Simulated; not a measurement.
# CdHg5Te6: a closer look at a trial structure

This session takes a relaxed cell of CdHg5Te6 and sets out to compute bands, density of states and charges and repeat the electronic structure at other levels of theory.

Method: DFT PBE, scalar-relativistic, plane waves, PAW, unless a step names another level.

1 further run of the same task is left out (set aside as unsound or not needed).

## 1. The starting structure

The structure is tetragonal, space group P4/mmm (No. 123). The conventional cell has a = 4.334 Å, b = 4.334 Å, c = 18.465 Å, α = 90.00°, β = 90.00°, γ = 90.00°. Cd (site symmetry 4/mmm) has 6 Te at 3.00 to 3.06 Å as nearest neighbours. Hg (site symmetry 4/mmm) is surrounded by 6 Te at 3.06 to 3.12 Å. Hg (site symmetry 4mm) is surrounded by 6 Te at 3.07 to 3.16 Å. Around Hg (site symmetry 4mm) lie 6 Te at 3.04 to 3.07 Å. Around Te (site symmetry 4mm) lie 6 Hg at 3.04 to 3.12 Å. Te (site symmetry 4mm) has 1 Cd at 3.00 Å and 5 Hg at 3.07 to 3.16 Å as nearest neighbours. Te (site symmetry 4/mmm) is surrounded by 2 Hg at 3.06 Å and 4 Cd at 3.06 Å. Around Te (site symmetry 4/mmm) lie 6 Hg at 3.06 to 3.07 Å.

Coordinates:

```cif
data_structure
_symmetry_space_group_name_H-M 'P 1'
_symmetry_Int_Tables_number 1
_cell_length_a 4.3342
_cell_length_b 4.3342
_cell_length_c 18.4648
_cell_angle_alpha 90.000
_cell_angle_beta 90.000
_cell_angle_gamma 90.000
_cell_volume 346.86
loop_
_atom_site_label
_atom_site_type_symbol
_atom_site_fract_x
_atom_site_fract_y
_atom_site_fract_z
_atom_site_occupancy
Cd1 Cd 0.50000 0.50000 0.50000 1
Hg1 Hg 0.00000 0.00000 0.00000 1
Hg2 Hg 0.50000 0.50000 0.16630 1
Hg3 Hg 0.00000 0.00000 0.33409 1
Hg4 Hg 0.00000 0.00000 0.66591 1
Hg5 Hg 0.50000 0.50000 0.83370 1
Te1 Te 0.00000 0.00000 0.16920 1
Te2 Te 0.50000 0.50000 0.33757 1
Te3 Te 0.00000 0.00000 0.50000 1
Te4 Te 0.50000 0.50000 0.66243 1
Te5 Te 0.00000 0.00000 0.83080 1
Te6 Te 0.50000 0.50000 0.00000 1
```

The cell was relaxed beforehand at this level, from a generated guess; it is a trial structure. At a tolerance of 0.05 Å it has space group P4/mmm (No. 123); it has 28.91 Å³/atom, an uncorrected energy of -0.07 eV/atom over the elements.

## 2. Bands, states and charges

Input file input.yaml:

```yaml
crystal:
  lattice:
    - [4.3341753048, 0.0, 0.0]
    - [0.0, 4.3341753048, 0.0]
    - [0.0, 0.0, 18.4648463346]
  atoms:
    - { symbol: Cd, position: [0.5, 0.5, 0.5] }
    - { symbol: Hg, position: [0.0, 0.0, 0.0] }
    - { symbol: Hg, position: [0.5, 0.5, 0.1662992083] }
    - { symbol: Hg, position: [0.0, 0.0, 0.334091503] }
    - { symbol: Hg, position: [0.0, 0.0, 0.665908497] }
    - { symbol: Hg, position: [0.5, 0.5, 0.8337007917] }
    - { symbol: Te, position: [0.0, 0.0, 0.169195167] }
    - { symbol: Te, position: [0.5, 0.5, 0.3375659257] }
    - { symbol: Te, position: [0.0, 0.0, 0.5] }
    - { symbol: Te, position: [0.5, 0.5, 0.6624340743] }
    - { symbol: Te, position: [0.0, 0.0, 0.830804833] }
    - { symbol: Te, position: [0.5, 0.5, 0.0] }
basis:
  ecutwfc: 420
kpoints:
  mp_grid: { grid: [10, 10, 2] }
  band_path:
    path:
      - [[0.0, 0.0, 0.0], [0.0, 0.5, 0.0], [0.5, 0.5, 0.0], [0.0, 0.0, 0.0], [0.0, 0.0, 0.5], [0.0, 0.5, 0.5], [0.5, 0.5, 0.5], [0.0, 0.0, 0.5]]
      - [[0.0, 0.5, 0.0], [0.0, 0.5, 0.5]]
      - [[0.5, 0.5, 0.0], [0.5, 0.5, 0.5]]
    npoints: 10
hamiltonian:
  xc: pbe
scf:
  occupations: { method: gaussian, width: 0.1 }
  n_extra_bands: 30
output:
  forces: true
  stress: true
  eigenvalues: true
  populations: true
  dos: { projected: true, de: 0.02, nscf_kmesh: { grid: [12, 12, 3] } }
  bader: false
  write_density: true
  write_potential: true
  elf: true
  volumetric_format: npy
```

On the command line:

```
$ dft run input.yaml --threads 1 --pin off --max-ram 2560MiB --backend cpu --events-out ev --progress --plain --runs-dir out
```

What it wrote:

```text
Warning: RAYON_NUM_THREADS=1 ignored (pool sized by the plan → 1); use --threads N
scf.n_extra_bands = 30 over 108 filled bands (N_el = 216.0): the run solves 138 bands
Engine: dft, aarch64-unknown-linux-gnu
Pseudopotentials: kind: paw
Pseudopotential: Cd, paw, valence charge 20, recommended cutoff 420 eV (normal), Cd.paw
Pseudopotential: Hg, paw, valence charge 20, recommended cutoff 420 eV (normal), Hg.paw
Pseudopotential: Te, paw, valence charge 16, recommended cutoff 420 eV (normal), Te.paw
Functional definition: PBE
  parameter kappa = 0.804
  parameter beta = 0.06672455060314922
  exchange = pbe_x(kappa = kappa, mu = beta*pi^2/3)
  correlation = pbe_c(beta = beta)
Crystal: 12 atoms, lattice volume = 346.864 Å³
Basis set: ecut = 420 eV, 6773 PW (Γ), exchange–correlation on 60×60×250 points (8 copies of the dense FFT grid, shifted against one another)
Bands: 138, of which v1, the nominal top of the filled ones, is band 108 counted from 1 (107 counted from 0)
Symmetry: 16 space group operations
Space group: P4/mmm (ITA 123), of the structure as read, at distance tolerance 7.0e-5 Å
k-points: 42 of 200
Non-local potential: Cd, projectors of the file, l = 0: 3, l = 1: 2, l = 2: 2, l = 3: 1
Non-local potential: Hg, projectors of the file, l = 0: 3, l = 1: 2, l = 2: 2, l = 3: 1
Non-local potential: Te, projectors of the file, l = 0: 2, l = 1: 2, l = 2: 2, l = 3: 2
PAW form: soft (Blöchl's): semilocal exchange-correlation on the pseudo side does not see the compensation charge
PAW one-centre angular grid: Cd, 590 points (default); XC on 64 Gauss nodes
PAW one-centre angular grid: Hg, 590 points (default); XC on 64 Gauss nodes
PAW one-centre angular grid: Te, 590 points (default); XC on 64 Gauss nodes
Initial density: superposition of atomic densities (neutral atoms: chi_scale 0, normalization atom), corrected by the library's trained network
Initial wavefunctions: pseudopotential atomic-orbital guess
Functional: x = pbe(κ = 0.804, μ = 0.2195149727645171), c = pbe(β = 0.06672455060314922)
SCF iter   1: F=—  HF=-119202.276131 eV  |F-HF|=—  |Δ(HF+E_count)|=         —  Δρ=1.28e-3  dr2=1.08e-2  ethr=1.77e-3  ⟨swp⟩=6.0  Hψ=21314  notcnv=0  defer=454
preconditioner: auto → LDOS  [metal: Δε(μ)=0.029 eV  Ē_g=11.316 eV  σ=0.100 eV  W_gap=0.16  n_scr=102 (ndim 8)  ℏωp=20.7 eV  f_vac=0.031  D(μ)=6.13/eV (n_scr^D=38)  β→1.0]
SCF iter   2: F=—  HF=-119202.274723 eV  |F-HF|=—  |Δ(HF+E_count)|=   1.41e-3  Δρ=5.99e-4  dr2=1.10e-3  ethr=5.02e-6  ⟨swp⟩=3.5  Hψ=13343  notcnv=0  defer=589
SCF iter   3: F=—  HF=-119202.274612 eV  |F-HF|=—  |Δ(HF+E_count)|=   1.11e-4  Δρ=2.85e-4  dr2=3.11e-4  ethr=5.10e-7  ⟨swp⟩=2.0  Hψ=9378  notcnv=0  defer=589
SCF iter   4: F=—  HF=-119202.274516 eV  |F-HF|=—  |Δ(HF+E_count)|=   9.60e-5  Δρ=6.07e-5  dr2=2.45e-5  ethr=1.44e-7  ⟨swp⟩=2.0  Hψ=8993  notcnv=0  defer=589
SCF iter   5: F=—  HF=-119202.274107 eV  |F-HF|=—  |Δ(HF+E_count)|=   4.09e-4  Δρ=1.63e-5  dr2=2.31e-6  ethr=1.13e-8  ⟨swp⟩=2.0  Hψ=7956  notcnv=0  defer=589
SCF iter   6: F=—  HF=-119202.274107 eV  |F-HF|=—  |Δ(HF+E_count)|=   3.38e-7  Δρ=5.69e-6  dr2=3.53e-7  ethr=1.07e-9  ⟨swp⟩=2.0  Hψ=8309  notcnv=0  defer=589
SCF iter   7: F=-119202.274107 eV  HF=-119202.274107 eV  |F-HF|=2.17e-8  |Δ(HF+E_count)|=   5.15e-8  Δρ=1.54e-6  dr2=2.64e-8  ethr=4.63e-11  ⟨swp⟩=18.1  Hψ=49291  notcnv=0
SCF 1 converged in 7 iterations: F = -119202.274107 eV  dr2 = 2.64e-8
NSCF: frozen V_eff on 93 k-points
NSCF: frozen V_eff on 56 k-points
SCF converged after 7 iterations
Free energy (F): -119202.274107 eV
Harris-Foulkes:  -119202.274107 eV  (|F-HF|=2.17e-8)
Internal energy: -119202.242769 eV  (E = F + TS)
E sigma→0 (E₀):  -119202.258438 eV
Entropy (-TS):   -0.031338 eV (-2.611 meV/atom)
Fermi energy:    10.595995 eV
--- Per-component energies (eV) ---
  E_band       = -4152.775188
  E_kinetic    = 4600.318967
  E_local      = -24833.288965  (includes V_loc(G=0)·N_el)
  E_nonlocal   = -1465.654043
  E_hartree    = 12363.015220
  E_xc         = -2021.900200
  E_vxc        = -2154.435534  (∫ρ·V_xc dr)
  E_paw        = -81778.814058  (= ΣΔE_a)
  E_vpaw       = -5025.753711  (= ΣTr[D̂ρ^β])
  E_aug_tail   = 0.003915  (compensation charges beyond the density's cutoff)
  E_ewald      = -26065.923604
  E_smearing   = -0.031338  (= −TS)
  E_closure    = 0.000000  (closes the sum)
  Σ components = -119202.274107   (vs F -119202.274107, Δ=0.00e0)
--- Forces (eV/Å), atoms counted from 1 ---
  atom   1  Cd     0.00000000    -0.00000000     0.00000000
  atom   2  Hg    -0.00000000     0.00000000     0.00000000
  atom   3  Hg     0.00000000     0.00000000     0.00242416
  atom   4  Hg     0.00000000     0.00000000     0.00121645
  atom   5  Hg     0.00000000     0.00000000    -0.00121645
  atom   6  Hg     0.00000000     0.00000000    -0.00242416
  atom   7  Te     0.00000000     0.00000000    -0.00271688
  atom   8  Te     0.00000000     0.00000000    -0.00406850
  atom   9  Te    -0.00000000     0.00000000     0.00000000
  atom  10  Te     0.00000000    -0.00000000     0.00406850
  atom  11  Te     0.00000000     0.00000000     0.00271688
  atom  12  Te     0.00000000    -0.00000000     0.00000000
  max |Σ_I F_I| component: 4.34e-19 eV/Å
--- Stress (GPa, compression-positive) ---
        0.022550       0.000000       0.000000
        0.000000       0.022550       0.000000
        0.000000       0.000000       0.042941
  P = ⅓ Tr σ = 0.0293 GPa (0.293 kbar)
--- Band table (eV; the first three rows and the last of 42) ---
  k-point 0: bands = ["-104.0128", "-104.0128", "-103.9863", "-103.9547", "-103.9547", "-91.6943", "-52.7570", "-52.7570", "-52.7549", "-52.4634", "-52.4634", "-52.4592", "-52.4592", "-52.4592", "-52.4592", "-52.4381", "-52.4381", "-52.4304", "-52.4097", "-52.4097", "-52.4097", "-52.4097", "-52.3980", "-52.3980", "-26.0177", "-26.0174", "-26.0112", "-26.0112", "-26.0110", "-26.0110", "-26.0074", "-26.0074", "-26.0074", "-26.0073", "-26.0072", "-26.0072", "-26.0058", "-26.0058", "-26.0041", "-25.9479", "-25.9479", "-25.9478", "-25.9478", "-25.9156", "-25.9156", "-25.9156", "-25.9156", "-25.9081", "-25.9079", "-25.7945", "-25.7720", "-25.7720", "-25.7176", "-25.7140", "-1.2304", "-0.9669", "-0.9335", "-0.4724", "-0.4368", "-0.2483", "2.3521", "2.3690", "2.4272", "2.4272", "2.4570", "3.8197", "3.9223", "3.9412", "3.9594", "3.9741", "3.9812", "4.0111", "4.0217", "4.0256", "4.0282", "4.0359", "4.0531", "4.0758", "4.0901", "4.0901", "4.0932", "4.0994", "4.0994", "4.1476", "4.1476", "4.2200", "4.2200", "4.2850", "4.2850", "4.7115", "6.4989", "7.0795", "7.0905", "7.8189", "7.9300", "8.1680", "8.4577", "8.4577", "8.8354", "8.8354", "8.8370", "8.8370", "9.5523", "9.5523", "9.6117", "9.6117", "9.6785", "9.7816", "9.9724", "9.9724", "9.9993", "10.2370", "12.3962", "12.6333", "15.2715", "15.3253", "15.3844", "15.7349", "15.8732", "16.7289", "16.8139", "17.6573", "17.6573", "17.6957", "17.6957", "17.8989", "17.9876", "18.2059", "18.2059", "18.2228", "18.2682", "18.3732", "18.3732", "18.6163", "18.6163", "18.6412", "18.6412", "18.8913"]
  k-point 1: bands = ["-104.0128", "-104.0128", "-103.9863", "-103.9547", "-103.9547", "-91.6943", "-52.7570", "-52.7570", "-52.7549", "-52.4634", "-52.4634", "-52.4592", "-52.4592", "-52.4592", "-52.4592", "-52.4381", "-52.4381", "-52.4304", "-52.4097", "-52.4097", "-52.4097", "-52.4097", "-52.3980", "-52.3980", "-26.0177", "-26.0174", "-26.0112", "-26.0112", "-26.0110", "-26.0110", "-26.0074", "-26.0074", "-26.0074", "-26.0073", "-26.0072", "-26.0072", "-26.0058", "-26.0058", "-26.0041", "-25.9479", "-25.9479", "-25.9478", "-25.9478", "-25.9156", "-25.9156", "-25.9156", "-25.9156", "-25.9081", "-25.9079", "-25.7945", "-25.7720", "-25.7720", "-25.7176", "-25.7140", "-1.1752", "-1.1330", "-0.7051", "-0.6649", "-0.3527", "-0.2577", "2.3521", "2.3690", "2.4272", "2.4272", "2.4561", "3.7552", "3.8995", "3.9411", "3.9598", "3.9808", "3.9922", "4.0109", "4.0221", "4.0283", "4.0356", "4.0531", "4.0759", "4.0853", "4.0853", "4.0932", "4.1101", "4.1101", "4.1382", "4.1382", "4.2258", "4.2258", "4.2827", "4.2827", "4.2917", "4.4570", "6.6883", "6.8540", "7.3497", "7.4515", "8.3797", "8.5546", "8.5546", "8.5648", "8.5648", "8.6067", "8.6181", "9.0861", "9.1929", "9.1929", "9.2288", "9.2288", "9.8043", "9.8043", "9.9212", "9.9212", "11.1399", "11.2759", "11.5608", "11.9488", "15.2773", "15.6466", "16.1068", "16.1318", "16.1385", "16.2554", "16.8909", "16.9207", "17.5188", "17.5299", "17.6935", "17.6935", "17.8334", "17.8334", "18.0076", "18.0076", "18.0086", "18.0086", "19.0573", "19.0573", "19.2790", "19.2790", "19.3021", "19.3021"]
  k-point 2: bands = ["-104.0128", "-104.0128", "-103.9863", "-103.9547", "-103.9547", "-91.6943", "-52.7570", "-52.7570", "-52.7549", "-52.4634", "-52.4634", "-52.4592", "-52.4592", "-52.4592", "-52.4592", "-52.4381", "-52.4381", "-52.4304", "-52.4097", "-52.4097", "-52.4097", "-52.4097", "-52.3980", "-52.3980", "-26.0176", "-26.0173", "-26.0111", "-26.0111", "-26.0110", "-26.0110", "-26.0074", "-26.0074", "-26.0073", "-26.0072", "-26.0072", "-26.0072", "-26.0058", "-26.0058", "-26.0041", "-25.9478", "-25.9478", "-25.9478", "-25.9478", "-25.9156", "-25.9156", "-25.9156", "-25.9156", "-25.9080", "-25.9079", "-25.7944", "-25.7721", "-25.7720", "-25.7176", "-25.7139", "-1.1748", "-0.9141", "-0.8818", "-0.4327", "-0.3999", "-0.2218", "2.3543", "2.3565", "2.4203", "2.4275", "2.4506", "3.8170", "3.9086", "3.9473", "3.9518", "3.9650", "3.9758", "3.9837", "3.9841", "3.9912", "4.0110", "4.0255", "4.0296", "4.0480", "4.0534", "4.0857", "4.0975", "4.0975", "4.1136", "4.1557", "4.1640", "4.2168", "4.2288", "4.2640", "4.2837", "4.6819", "6.5666", "6.7606", "6.7702", "7.2515", "7.3899", "7.6337", "8.5901", "8.7778", "8.8465", "8.8848", "8.9590", "8.9677", "9.3585", "9.6726", "9.7221", "9.8791", "9.9005", "9.9119", "10.0734", "10.2180", "10.4280", "11.0340", "12.4912", "12.7759", "15.1879", "15.2347", "15.4642", "15.8647", "15.9792", "16.6022", "16.6481", "17.2613", "17.3566", "17.3673", "17.4238", "17.4553", "17.4951", "17.7819", "17.8431", "17.8957", "18.1893", "18.1900", "18.2541", "18.5562", "18.7528", "18.7866", "18.8189", "19.1867"]
  k-point 41: bands = ["-104.0128", "-104.0128", "-103.9863", "-103.9547", "-103.9547", "-91.6943", "-52.7571", "-52.7571", "-52.7549", "-52.4634", "-52.4634", "-52.4593", "-52.4593", "-52.4593", "-52.4593", "-52.4382", "-52.4382", "-52.4304", "-52.4098", "-52.4098", "-52.4098", "-52.4098", "-52.3979", "-52.3979", "-26.0179", "-26.0157", "-26.0116", "-26.0116", "-26.0092", "-26.0092", "-26.0077", "-26.0077", "-26.0074", "-26.0074", "-26.0067", "-26.0066", "-26.0059", "-26.0059", "-26.0034", "-25.9484", "-25.9484", "-25.9459", "-25.9459", "-25.9159", "-25.9159", "-25.9158", "-25.9158", "-25.9074", "-25.9072", "-25.7938", "-25.7723", "-25.7723", "-25.7181", "-25.7120", "-0.2468", "-0.2456", "-0.2264", "-0.2256", "-0.1128", "-0.1089", "2.3855", "2.3883", "2.3883", "2.5015", "2.8957", "3.7956", "3.9526", "3.9622", "3.9622", "4.0034", "4.0034", "4.0403", "4.0403", "4.0588", "4.0912", "4.1347", "4.1717", "4.1717", "4.2587", "4.2587", "4.2737", "4.2737", "4.2846", "4.3078", "4.3078", "4.6901", "4.7220", "4.7601", "4.7907", "4.8032", "6.4441", "6.5855", "6.6275", "6.6275", "6.6451", "6.6451", "7.1301", "7.1491", "7.2078", "7.4094", "7.4094", "7.4534", "7.4534", "7.7189", "8.2324", "8.2324", "8.3422", "8.3422", "9.5366", "9.6055", "9.6878", "10.0917", "12.3575", "12.5541", "15.3056", "15.3196", "15.5753", "15.5753", "15.7199", "15.7199", "17.3035", "17.3035", "17.3876", "17.3876", "18.3730", "18.4107", "18.5751", "18.6020", "19.5702", "19.5702", "19.7445", "19.7445", "19.8859", "19.8859", "19.8864", "19.8864", "21.0907", "21.0907"]
--- Löwdin populations: 12 sites ---
  site symbol       q [e]
     0     Cd     18.9300
     1     Hg     19.1801
     2     Hg     19.1781
     3     Hg     19.1564
     4     Hg     19.1564
     5     Hg     19.1781
     6     Te     16.6186
     7     Te     16.6574
     8     Te     16.7646
     9     Te     16.6574
    10     Te     16.6186
    11     Te     16.6239
  spilling = 0.005928 (of n_electrons = 216.000000)
```

Run time: 8.4 min. Hardware: 1 thread of Arm Neoverse V1, shared host; peak memory 2 GiB.

Site by site:

| atom | Löwdin electrons |
| --- | --- |
| Cd1 | 18.93 |
| Hg2 | 19.18 |
| Hg3 | 19.18 |
| Hg4 | 19.16 |
| Hg5 | 19.16 |
| Hg6 | 19.18 |
| Te7 | 16.62 |
| Te8 | 16.66 |
| Te9 | 16.76 |
| Te10 | 16.66 |
| Te11 | 16.62 |
| Te12 | 16.62 |

The Löwdin counts miss 1.28 of the 216 electrons, which the atomic orbitals do not span, so they are no charges.

From bands.tsv, the levels nearest the Fermi level at the path's corners, in eV from the Fermi level:

```
point  band 107  band 108  band 109  band 110  band 111  band 112  band 113  band 114
    Γ     -0.92     -0.81     -0.62     -0.62     -0.60     -0.36      1.80      2.04
    X      0.23      0.25      2.18      2.28      2.77      2.80      2.81      3.06
    M     -2.16     -2.15     -2.13     -2.12      0.54      0.58      0.79      1.18
    Γ     -0.92     -0.81     -0.62     -0.62     -0.60     -0.36      1.80      2.04
    Z     -0.79     -0.79     -0.68     -0.68      0.54      0.68      0.96      1.35
    R      0.29      0.29      2.29      2.33      2.34      2.59      2.70      2.72
    A     -2.25     -2.25     -1.06     -0.99     -0.91     -0.50      1.76      1.96
    Z     -0.79     -0.79     -0.68     -0.68      0.54      0.68      0.96      1.35
    X      0.23      0.25      2.18      2.28      2.77      2.80      2.81      3.06
    R      0.29      0.29      2.29      2.33      2.34      2.59      2.70      2.72
    M     -2.16     -2.15     -2.13     -2.12      0.54      0.58      0.79      1.18
    A     -2.25     -2.25     -1.06     -0.99     -0.91     -0.50      1.76      1.96
```

States per cell in windows of 1 eV, from dos.tsv and pdos.tsv (zero at the Fermi level):

```csv
from,to,total,Hg 6s,Hg 5d,Te 5p
-8,-7,0.35,0.00,0.01,0.01
-7,-6,49.34,0.36,46.38,2.11
-6,-5,2.19,0.60,0.86,0.61
-5,-4,7.54,2.73,0.77,3.25
-4,-3,3.86,0.70,0.18,2.36
-3,-2,5.89,0.34,0.20,4.90
-2,-1,8.62,0.29,0.31,7.43
-1,0,8.55,0.42,0.37,7.23
0,1,3.50,0.76,0.12,2.22
1,2,4.90,1.55,0.08,2.32
2,3,3.45,0.84,0.03,1.28
3,4,2.40,0.09,0.00,0.19
4,5,7.60,0.12,0.01,0.28
5,6,10.08,0.17,0.02,0.42
```

Below -8 eV lie 130 or so more states.

Density in a lattice plane of the grid's cell (edges 4.33 and 18.46 Å, at 0.500 of the third edge), which holds Cd and Hg and Te.

Ten even steps from '0' (0.02 e/Å³) to '9' (25.50 e/Å³):
```
000000
000000
001510
000200
000000
000000
000500
000000
000000
001910
000000
000000
000500
000000
000000
000200
001510
000000
000000
000600
```
Columns run along the first of these edges and rows up along the second, over one cell in 6 and 20 even steps from the bottom left corner. Atoms in the plane (fractional): Cd at (0.50, 0.50), Hg at (0.50, 0.17), Hg at (0.50, 0.83), Te at (0.50, 0.34), Te at (0.50, 0.66), Te at (0.50, 0.00).

ELF in the same plane.

Ten even steps from '0' (0.01) to '9' (0.91):
```
036563
002220
024642
014541
002320
045354
054045
016661
001210
014941
001210
016661
054045
045354
002320
014541
024642
002220
036563
053435
```
Columns run along the first of these edges and rows up along the second, over one cell in 6 and 20 even steps from the bottom left corner. Atoms in the plane (fractional): Cd at (0.50, 0.50), Hg at (0.50, 0.17), Hg at (0.50, 0.83), Te at (0.50, 0.34), Te at (0.50, 0.66), Te at (0.50, 0.00).

Both are smooth fields of the valence electrons: close to the nuclei they are not physical.

Maxima of ELF outside the ion cores: 0.67 on the Te–Cd line, 1.3 Å from Te; 0.65 beside Te, off the lines to its neighbours, 1.3 Å from Te; 0.63 on the Te–Hg line, 1.3 Å from Te.

(Continued in part 2 of 3.)
